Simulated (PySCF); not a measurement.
# C₂H₅B₂F₂N: runs on many settings

Aim: see how C₂H₅B₂F₂N (`[BH3-][N+]#CCB(F)F`) answers to the choice of functional, basis, grid and SCF options.

The runs use PySCF 2.14.0, with density-fitted response routines of our own; the level of theory stands in each step. All values are computed, except where a source is named. Atoms are numbered from 0 throughout.

### 1 Starting geometry

12 atoms, charge 0, multiplicity 1; geometry from: GFN2-xTB.

Bonds of the start (Å): B0–N1 1.46, N1–C2 1.15, C2–C3 1.44, C3–B4 1.60, B4–F5 1.31, B4–F6 1.31, B0–H7 1.19, B0–H8 1.19, B0–H9 1.19, C3–H10 1.09, C3–H11 1.10.

### 2 Nuclear shieldings: PBE0/pcSseg-1

What the job is given:

```
{"job": {"kind": "nmr", "xc": "PBE0", "basis": "pcSseg-1"}, "charge": 0, "multiplicity": 1}
B      2.494873     0.653840     0.173374
N      1.147383     0.092388     0.226754
C      0.090036    -0.360473     0.260342
C     -1.234591    -0.920687     0.274336
B     -2.379930     0.132739    -0.078135
F     -3.476963    -0.237651    -0.694661
F     -2.323789     1.398377     0.244929
H      3.039853     0.299516     1.172181
H      2.348572     1.834643     0.113592
H      2.989936     0.197169    -0.810617
H     -1.269069    -1.765881    -0.419662
H     -1.425113    -1.324665     1.276260
```

Method: GIAO PBE0/pcSseg-1 NMR shielding, non-relativistic, gas phase.

Started as:

```bash
OMP_NUM_THREADS=1 python probes_run.py task.json out
```

This one command runs all jobs of the session in turn.

The log of the run:

```text
coarse grid: 10680 points
cycle   1  E = -382.8185292650  dE =  9.606e-01  |g| = 7.628e-01  |ddm| = 3.008e+00
cycle   2  E = -382.5412418615  dE =  2.773e-01  |g| = 1.408e+00  |ddm| = 1.425e+00
cycle   3  E = -382.9390229345  dE = -3.978e-01  |g| = 2.448e-01  |ddm| = 9.437e-01
cycle   4  E = -382.9497546671  dE = -1.073e-02  |g| = 8.366e-02  |ddm| = 1.569e-01
cycle   5  E = -382.9510911047  dE = -1.336e-03  |g| = 1.785e-02  |ddm| = 5.415e-02
cycle   6  E = -382.9511711631  dE = -8.006e-05  |g| = 2.060e-03  |ddm| = 1.456e-02
cycle   7  E = -382.9511720056  dE = -8.425e-07  |g| = 7.280e-04  |ddm| = 1.749e-03
final grid: 105896 points
cycle   8  E = -382.9978397831  dE = -6.326e-05  |g| = 5.788e-03  |ddm| = 2.328e-02
cycle   9  E = -382.9978409088  dE = -1.126e-06  |g| = 5.448e-03  |ddm| = 8.223e-03
cycle  10  E = -382.9978482027  dE = -7.294e-06  |g| = 4.876e-04  |ddm| = 3.962e-03
cycle  11  E = -382.9978482342  dE = -3.150e-08  |g| = 3.210e-04  |ddm| = 4.166e-04
cycle  12  E = -382.9978482508  dE = -1.660e-08  |g| = 1.247e-04  |ddm| = 2.150e-04
cycle  13  E = -382.9978482544  dE = -3.623e-09  |g| = 3.026e-05  |ddm| = 9.266e-05
cycle  14  E = -382.9978482546  dE = -1.612e-10  |g| = 7.801e-06  |ddm| = 1.877e-05
converged SCF energy = -382.9978482546

GIAO shielding tensors (ppm)
atom      isotropic    diamagn.    paramagn.     s11        s22        s33       span
  0 B      143.980     193.799     -49.819    131.945    132.167    167.829     35.884
  1 N       28.842     330.407    -301.565   -127.099   -120.920    334.546    461.645
  2 C       76.419     270.766    -194.347    -14.269     -9.444    252.971    267.240
  3 C      183.030     254.253     -71.223    171.476    179.280    198.334     26.858
  4 B       75.339     191.122    -115.783     60.849     81.989     83.179     22.330
  5 F      229.751     463.248    -233.497     49.506    281.611    358.136    308.629
  6 F      230.833     469.342    -238.508     43.918    279.025    369.557    325.640
  7 H       29.860      29.907      -0.048     26.619     28.946     34.014      7.395
  8 H       29.832      30.622      -0.791     26.449     29.132     33.915      7.466
  9 H       29.836      30.317      -0.481     26.588     28.940     33.980      7.392
 10 H       29.220      28.784       0.436     24.062     28.072     35.527     11.465
 11 H       29.265      27.448       1.817     24.464     27.597     35.735     11.271
```

Wall time 16 s (1 thread of Arm Neoverse V2, shared host); peak memory 0.71 GiB.

Shifts follow as δ = σ(reference) − σ, with reference shieldings (ppm) from runs at the same level and on the same kind of geometry: 1H TMS 31.72, 13C TMS 186.9, 19F CFCl3 170.9, 15N NH3 267.7, 11B BF3·OEt2 100.1. The references are single molecules in the gas phase, so shifts against H2O, NH3, PH3, H3PO4 or CFCl3 are not on the usual liquid scales and can be off by tens of ppm. Atoms listed in one row are averaged.

```
     atoms                                         environment  σ (ppm)  δ (ppm)  δ scaled to CDCl3
        C2                               nitrilium-type carbon     76.4    110.5              105.9
        C3                 sp3 CH2 bonded to B, α to a nitrile    183.0      3.9                1.9
  H10, H11  hydrogen on an sp3 CH2 bonded to B, α to a nitrile    29.24     2.47               2.44
H7, H8, H9                     hydrogen on a boron bonded to N    29.84     1.87                  –
        B4                              boron bonded to C, 2 F     75.3     24.7                  –
        B0                              boron bonded to N, 3 H    144.0    -43.9                  –
        N1                    donor nitrogen of a Lewis adduct     28.8    238.9                  –
    F5, F6                                fluorine bonded to B    230.3    -59.3                  –
```

The scaled column applies a straight-line fit of computed shieldings to shifts measured in CDCl3, and one for carbons that bear F (root-mean-square error 0.16 ppm for H, 1.9 ppm for C).

The run also stored atomic charges by several schemes (e):

```
 atoms  Mulliken    IAO  Hirshfeld  ESP fit
    B0     -0.11  -0.42      -0.10    -0.18
    N1     -0.25   0.05       0.01    -0.13
    C2      0.22   0.20       0.16     0.44
    C3     -0.40  -0.49      -0.10    -0.71
    B4      0.79   0.78       0.35     0.89
F5, F6     -0.26  -0.29      -0.12    -0.31
```

Mayer bond orders: B0–N1 0.79, N1–C2 2.57, C2–C3 1.04, C3–B4 0.91, B4–F5 1.15, B4–F6 1.17.

The fields below are evaluated on a grid from the run's orbitals.

Frontier orbitals at PBE0/pcSseg-1, with the share of their density that lies nearest to each atom:

```
orbital  energy (eV)                                    lies on
   HOMO        -7.77                  H8 40 %; H7 22 %; B0 16 %
   LUMO        -1.12  B4 44 %; H11 12 %; F5, F6 about 10 % each
```

ELF in a plane through or near 6 of the atoms.

Ten even steps from ' ' (0.00) to '@' (1.00):
```
                                                        
                                                        
                                                        
                                  ..::..                
          ::%%@@@@%%::        ..--**##**--              
          ##@@@@@@@@==        ::++%%%%##--              
          %%@@@@@@@@--        ..++##%%##..  ::..        
          ++@@@@@@%%....::::    ::++**--::==**==..      
          ::**%%##====******--  ..--::**==##%%++..      
          ..::..##--%%++%%##**==++%%::..++####++..      
          --++--..**##==##::--%%--**@@++::--++--        
          --++++----####%%==++%%==::++--    ..          
          ..----....--++##****++++****::                
            ....    ..::--==::::**%%##::                
                              ..==++==..                
                                ......                  
                                                        
                                                        
                                                        
                                                        
```
The map spans 12.2 Å across and 8.8 Å up, centred on the molecule. Atoms in the plane (x, y in Å): B0 (-2.6, 0.2), N1 (-1.1, -0.1), C2 (0.0, -0.4), C3 (1.4, -0.7), B4 (2.3, 0.6), H8 (-2.7, 1.3).

log10 of the density (e/Å³) in the same plane.

Ten even steps from '0' (-4.0) to '9' (1.8):
```
0000000000000000000000000000
0000000000000000000000000000
0000001111000000122210000000
0000012222110002344432000000
0000123443321023456543210000
0001234554322124577654321000
0001245665433334577755442100
0001345676544444567666643100
0012345666666555567867754200
0012356796777666667767754200
0012356666797777776655543100
0012345656677777886544432000
0012344554556666776543210000
0001233333444555665432100000
0000122222333334554421000000
0000011111112223333321000000
0000000000000011221100000000
0000000000000000000000000000
0000000000000000000000000000
0000000000000000000000000000
```
The map spans 12.2 Å across and 8.8 Å up, centred on the molecule. Atoms in the plane (x, y in Å): B0 (-2.6, 0.2), N1 (-1.1, -0.1), C2 (0.0, -0.4), C3 (1.4, -0.7), B4 (2.3, 0.6), H8 (-2.7, 1.3).

On the surface of density 0.002 e/bohr³ the electrostatic potential runs from -1.51 to 2.85 V.

### 3 TDDFT and polarisability: PBE0/def2-SVPD

Settings changed since step 2:

```diff
@@ -1,2 +1,2 @@
-{"job": {"kind": "nmr", "xc": "PBE0", "basis": "pcSseg-1"}, "charge": 0, "multiplicity": 1}
+{"job": {"kind": "uv", "xc": "PBE0", "basis": "def2-SVPD", "nstates": 6, "ntriplets": 2}, "charge": 0, "multiplicity": 1}
 B      2.494873     0.653840     0.173374
```

Level: TDDFT PBE0/def2-SVPD, vertical, gas phase, core orbitals frozen in the response.

The log of the run:

```text
coarse grid: 10680 points
cycle   1  E = -382.5859564511  dE =  9.177e-01  |g| = 7.268e-01  |ddm| = 7.428e+00
cycle   2  E = -382.3029008165  dE =  2.831e-01  |g| = 1.367e+00  |ddm| = 2.601e+00
cycle   3  E = -382.7044757237  dE = -4.016e-01  |g| = 2.276e-01  |ddm| = 1.912e+00
cycle   4  E = -382.7140412761  dE = -9.566e-03  |g| = 8.316e-02  |ddm| = 3.151e-01
cycle   5  E = -382.7153748893  dE = -1.334e-03  |g| = 1.777e-02  |ddm| = 1.047e-01
cycle   6  E = -382.7154590032  dE = -8.411e-05  |g| = 2.054e-03  |ddm| = 4.310e-02
cycle   7  E = -382.7154598770  dE = -8.738e-07  |g| = 6.658e-04  |ddm| = 4.360e-03
final grid: 105896 points
cycle   8  E = -382.7631775877  dE = -5.172e-05  |g| = 5.302e-03  |ddm| = 8.660e-02
cycle   9  E = -382.7631784806  dE = -8.929e-07  |g| = 5.091e-03  |ddm| = 2.409e-02
cycle  10  E = -382.7631854899  dE = -7.009e-06  |g| = 4.332e-04  |ddm| = 1.019e-02
cycle  11  E = -382.7631855290  dE = -3.910e-08  |g| = 1.778e-04  |ddm| = 9.531e-04
cycle  12  E = -382.7631855337  dE = -4.759e-09  |g| = 8.000e-05  |ddm| = 2.556e-04
cycle  13  E = -382.7631855348  dE = -1.042e-09  |g| = 3.354e-05  |ddm| = 1.225e-04
cycle  14  E = -382.7631855350  dE = -2.198e-10  |g| = 8.771e-06  |ddm| = 4.120e-05
converged SCF energy = -382.7631855350

Static polarisability (au): isotropic 66.446, principal 48.528 52.872 97.940

Singlet excitations
state   eV       nm        f      main configurations
  1   5.4791    226.3   0.00052   H-1->L 0.49, H->L+1 0.20, H->L 0.13
  2   5.6007    221.4   0.01061   H->L 0.61, H-1->L+1 0.18, H-1->L 0.13
  3   5.6665    218.8   0.00338   H->L+1 0.67, H-1->L 0.20
  4   6.0264    205.7   0.04350   H-1->L+1 0.34, H->L+3 0.28, H->L 0.21
  5   6.1785    200.7   0.00530   H-1->L+3 0.57, H-1->L+2 0.18, H-1->L 0.15
  6   6.4462    192.3   0.00777   H->L+2 0.79, H->L+3 0.15

Triplet excitations (Tamm-Dancoff, eV): 4.8909 5.1711
```

Wall time 25 s (1 thread of Arm Neoverse V2, shared host); peak memory 0.74 GiB.

The orbitals next to the gap, with their largest atomic shares:

```
orbital      eV                      atoms
 HOMO−3  -11.45  N1 31 %, C3 17 %, C2 15 %
 HOMO−2  -10.78  B0 39 %, H7 16 %, H9 15 %
 HOMO−1   -7.79  B0 36 %, H9 23 %, H7 14 %
   HOMO   -7.77  B0 35 %, H8 23 %, H7 13 %
   LUMO   -1.23  B4 35 %, C3 17 %, F6 13 %
 LUMO+1   -0.66  N1 30 %, C2 29 %, C3 14 %
 LUMO+2   -0.51  B4 35 %, C3 15 %, C2 12 %
```

With each of the 6 states as a Gaussian band of 0.4 eV half-width at 1/e, the curve within the window shown has maxima at 206 nm (ε 2,300) L/(mol cm). Beyond the last state computed it falls off for lack of states. The curve at chosen wavelengths:

```json
{"nm": "184", "ε (L/mol/cm)": "277"}
{"nm": "187", "ε (L/mol/cm)": "479"}
{"nm": "190", "ε (L/mol/cm)": "756"}
{"nm": "192", "ε (L/mol/cm)": "979"}
{"nm": "195", "ε (L/mol/cm)": "1352"}
{"nm": "198", "ε (L/mol/cm)": "1724"}
{"nm": "201", "ε (L/mol/cm)": "2030"}
{"nm": "204", "ε (L/mol/cm)": "2215"}
{"nm": "206", "ε (L/mol/cm)": "2254"}
{"nm": "209", "ε (L/mol/cm)": "2193"}
{"nm": "212", "ε (L/mol/cm)": "2016"}
{"nm": "215", "ε (L/mol/cm)": "1769"}
{"nm": "218", "ε (L/mol/cm)": "1497"}
{"nm": "220", "ε (L/mol/cm)": "1317"}
{"nm": "223", "ε (L/mol/cm)": "1064"}
{"nm": "226", "ε (L/mol/cm)": "839"}
{"nm": "229", "ε (L/mol/cm)": "646"}
{"nm": "232", "ε (L/mol/cm)": "484"}
{"nm": "234", "ε (L/mol/cm)": "394"}
{"nm": "237", "ε (L/mol/cm)": "281"}
{"nm": "240", "ε (L/mol/cm)": "195"}
{"nm": "243", "ε (L/mol/cm)": "131"}
{"nm": "246", "ε (L/mol/cm)": "85"}
{"nm": "248", "ε (L/mol/cm)": "63"}
{"nm": "251", "ε (L/mol/cm)": "39"}
{"nm": "254", "ε (L/mol/cm)": "23"}
```

Leading natural transition orbitals of singlet state 4: the hole lies on H7, H8 about 30 % each; B0 14 %; C2 13 %; the particle on B4 44 %; C2 14 %; F5, F6 about 8 % each.

Leading natural transition orbitals of singlet state 1: the hole lies on H9 37 %; H8 21 %; B0 15 %; the particle on C2 25 %; B4 21 %; N1 20 %.

Ground-state properties from the same run:

```
           property  computed
  dipole moment (D)      6.43
polarisability (Å³)      9.85
 HOMO–LUMO gap (eV)      6.54
      −ε(HOMO) (eV)      7.77
```

### 4 J couplings: PBE0/def2-SVPD

Settings changed since step 3:

```diff
@@ -1,2 +1,2 @@
-{"job": {"kind": "uv", "xc": "PBE0", "basis": "def2-SVPD", "nstates": 6, "ntriplets": 2}, "charge": 0, "multiplicity": 1}
+{"job": {"kind": "j", "xc": "PBE0", "basis": "def2-SVPD"}, "charge": 0, "multiplicity": 1}
 B      2.494873     0.653840     0.173374
```

With the program's defaults for keys left out, this is: PBE0/def2-SVPD indirect spin-spin coupling, non-relativistic, gas phase.

The log of the run:

```text
coarse grid: 10680 points
cycle   1  E = -382.5859564511  dE =  9.177e-01  |g| = 7.268e-01  |ddm| = 7.428e+00
cycle   2  E = -382.3029008165  dE =  2.831e-01  |g| = 1.367e+00  |ddm| = 2.601e+00
cycle   3  E = -382.7044757237  dE = -4.016e-01  |g| = 2.276e-01  |ddm| = 1.912e+00
cycle   4  E = -382.7140412761  dE = -9.566e-03  |g| = 8.316e-02  |ddm| = 3.151e-01
cycle   5  E = -382.7153748893  dE = -1.334e-03  |g| = 1.777e-02  |ddm| = 1.047e-01
cycle   6  E = -382.7154590032  dE = -8.411e-05  |g| = 2.054e-03  |ddm| = 4.310e-02
cycle   7  E = -382.7154598770  dE = -8.738e-07  |g| = 6.658e-04  |ddm| = 4.360e-03
final grid: 105896 points
cycle   8  E = -382.7631775877  dE = -5.172e-05  |g| = 5.302e-03  |ddm| = 8.660e-02
cycle   9  E = -382.7631784806  dE = -8.929e-07  |g| = 5.091e-03  |ddm| = 2.409e-02
cycle  10  E = -382.7631854899  dE = -7.009e-06  |g| = 4.332e-04  |ddm| = 1.019e-02
cycle  11  E = -382.7631855290  dE = -3.910e-08  |g| = 1.778e-04  |ddm| = 9.531e-04
cycle  12  E = -382.7631855337  dE = -4.759e-09  |g| = 8.000e-05  |ddm| = 2.556e-04
cycle  13  E = -382.7631855348  dE = -1.042e-09  |g| = 3.354e-05  |ddm| = 1.225e-04
cycle  14  E = -382.7631855350  dE = -2.198e-10  |g| = 8.771e-06  |ddm| = 4.120e-05
converged SCF energy = -382.7631855350

Indirect spin-spin couplings (Hz)
  i      j    bonds     total        FC       PSO       DSO        SD
  0 B    1 N    1    -31.540   -32.436     1.008    -0.098    -0.015
  0 B    2 C    2      6.455     6.232     0.244    -0.251     0.229
  0 B    3 C    3      1.441     1.480     0.039    -0.099     0.020
  0 B    4 B    4     -1.773    -1.758     0.025    -0.044     0.004
  0 B    5 F    5     -0.669    -0.559     0.106    -0.216    -0.001
  0 B    7 H    1    129.702   129.227    -0.416     0.772     0.119
  0 B    8 H    1    129.392   128.916    -0.418     0.777     0.117
  0 B    9 H    1    128.647   128.168    -0.408     0.775     0.113
  0 B   10 H    4     -2.001    -1.917     0.228    -0.322     0.011
  0 B   11 H    4     -2.120    -2.039     0.237    -0.330     0.013
  1 N    2 C    1   -118.196  -109.700    -2.224    -0.042    -6.231
  1 N    3 C    2     -0.815    -1.030     0.277     0.057    -0.118
  1 N    4 B    3     -4.488    -4.469     0.020     0.013    -0.052
  1 N    5 F    4     -1.581    -1.879     0.217     0.100    -0.019
  1 N    6 F    4      0.517     0.479     0.024     0.025    -0.012
  1 N    7 H    2      9.287     9.310     0.092    -0.024    -0.091
  1 N    8 H    2      9.295     9.317     0.099    -0.028    -0.093
  1 N    9 H    2      9.431     9.461     0.088    -0.027    -0.091
  1 N   10 H    3     -4.904    -4.915    -0.216     0.169     0.059
  1 N   11 H    3     -5.148    -5.132    -0.242     0.172     0.054
  2 C    3 C    1    164.901   166.439    -1.801     0.263         -
  2 C    4 B    2    -14.097   -14.086    -0.060     0.123    -0.073
  2 C    5 F    3     17.045    17.075     0.477    -0.171    -0.336
  2 C    6 F    3     -1.666    -1.295    -0.585     0.142     0.071
  2 C    7 H    3     16.880    16.818     0.483    -0.421         -
  2 C    8 H    3     17.560    17.495     0.485    -0.420         -
  2 C    9 H    3     17.745    17.690     0.470    -0.416         -
  2 C   10 H    2    -19.440   -19.276    -0.165     0.001         -
  2 C   11 H    2    -23.096   -22.930    -0.181     0.014         -
  3 C    4 B    1    143.408   143.769    -1.033     0.378     0.294
  3 C    5 F    2     79.592    83.740    -4.505    -0.039     0.396
  3 C    6 F    2     58.378    62.698    -5.007    -0.060     0.747
  3 C    7 H    4     -4.199    -4.130     0.126    -0.195         -
  3 C    8 H    4     -4.409    -4.339     0.130    -0.200         -
  3 C    9 H    4     -4.735    -4.666     0.120    -0.190         -
  3 C   10 H    1    164.070   162.252     0.962     0.855         -
  3 C   11 H    1    154.064   152.132     1.072     0.860         -
  4 B    5 F    1    -82.025   -40.297   -42.322     1.035    -0.441
  4 B    6 F    1    -62.630   -20.440   -42.901     1.053    -0.341
  4 B    7 H    5      4.417     4.458     0.097    -0.138    -0.000
  4 B    8 H    5      9.213     9.238     0.013    -0.036    -0.003
  4 B    9 H    5      1.630     1.657     0.073    -0.097    -0.004
  4 B   10 H    2    -12.701   -12.690    -0.244     0.165     0.068
  4 B   11 H    2    -12.155   -12.455    -0.093     0.231     0.162
  5 F    6 F    2     89.354   308.990  -223.415    -0.950     4.729
  5 F    7 H    6      1.834     2.050     0.392    -0.615     0.007
  5 F    8 H    6      3.192     3.420     0.276    -0.491    -0.013
  5 F   10 H    3      1.133     3.117    -1.802     0.059    -0.242
  5 F   11 H    3      2.174     2.257     0.345    -0.808     0.381
  6 F    7 H    6     -0.503    -0.258     0.139    -0.376    -0.008
  6 F    8 H    6     -0.495    -0.403    -0.246     0.152     0.003
  6 F    9 H    6     -0.326    -0.126     0.215    -0.403    -0.012
  6 F   10 H    3     13.917    15.375     0.208    -1.690     0.024
  6 F   11 H    3      2.633     2.604     0.360    -0.772     0.441
  7 H    8 H    2    -16.729   -16.319     1.115    -1.526         -
  7 H    9 H    2    -17.320   -16.916     1.112    -1.516         -
  7 H   10 H    5      1.372     1.587     0.560    -0.775         -
  7 H   11 H    5     10.315    10.438     0.291    -0.414         -
  8 H    9 H    2    -17.235   -16.831     1.105    -1.508         -
  8 H   10 H    5      4.898     5.156     0.666    -0.924         -
  8 H   11 H    5      2.023     2.254     0.603    -0.833         -
  9 H   10 H    5      9.566     9.682     0.264    -0.380         -
  9 H   11 H    5      4.605     4.855     0.654    -0.904         -
 10 H   11 H    2    -18.388   -18.100     1.778    -2.066         -
```

It took 36 s on 1 thread of Arm Neoverse V2, shared host; peak memory 0.77 GiB.

This basis has no tight s functions, so the Fermi-contact terms are rough.

A choice of the couplings up to four bonds, sorted by the number of bonds, with means over like pairs; isotopes 11B, 13C, 19F, 1H, 15N:

```
   pair  bonds  J (Hz)  Fermi contact (Hz)
  C2–C3      1   164.9               166.4
 C3–H10      1   159.1               157.2
  C3–B4      1   143.4               143.8
  B0–H7      1   129.2               128.8
  N1–C2      1  -118.2              -109.7
  B4–F5      1   -72.3               -30.4
  B0–N1      1   -31.5               -32.4
  F5–F6      2    89.4               309.0
  C3–F5      2    69.0                73.2
 C2–H10      2   -21.3               -21.1
H10–H11      2   -18.4               -18.1
  H7–H8      2   -17.1               -16.7
  C2–B4      2   -14.1               -14.1
 B4–H10      2   -12.4               -12.6
  N1–H7      2     9.3                 9.4
  B0–C2      2     6.5                 6.2
  C2–H7      3    17.4                17.3
  C2–F5      3     7.7                 7.9
 N1–H10      3    -5.0                -5.0
 F5–H10      3     5.0                 5.8
  N1–B4      3    -4.5                -4.5
  B0–C3      3     1.4                 1.5
  C3–H7      4    -4.4                -4.4
 B0–H10      4    -2.1                -2.0
  B0–B4      4    -1.8                -1.8
```

The spin-dipole term was solved for some atoms only; pairs without it lack that part.

Quadrupole couplings from the field gradients of the same density:

```
atom  isotope  eQq/h (MHz)     η
  B4      11B        3.195  0.48
  N1      14N       -1.970  0.10
  B0      11B        1.688  0.02
```

Shifts (PBE0/pcSseg-1, scaled to CDCl3 for protons on carbon, raw for the others) and these couplings together give the proton spectrum at 600 MHz below. Couplings to quadrupolar nuclei are left out.

1H NMR δ 2.44 (m, 2H), 1.87 (br, 3H).

[end of part 1 of 2]
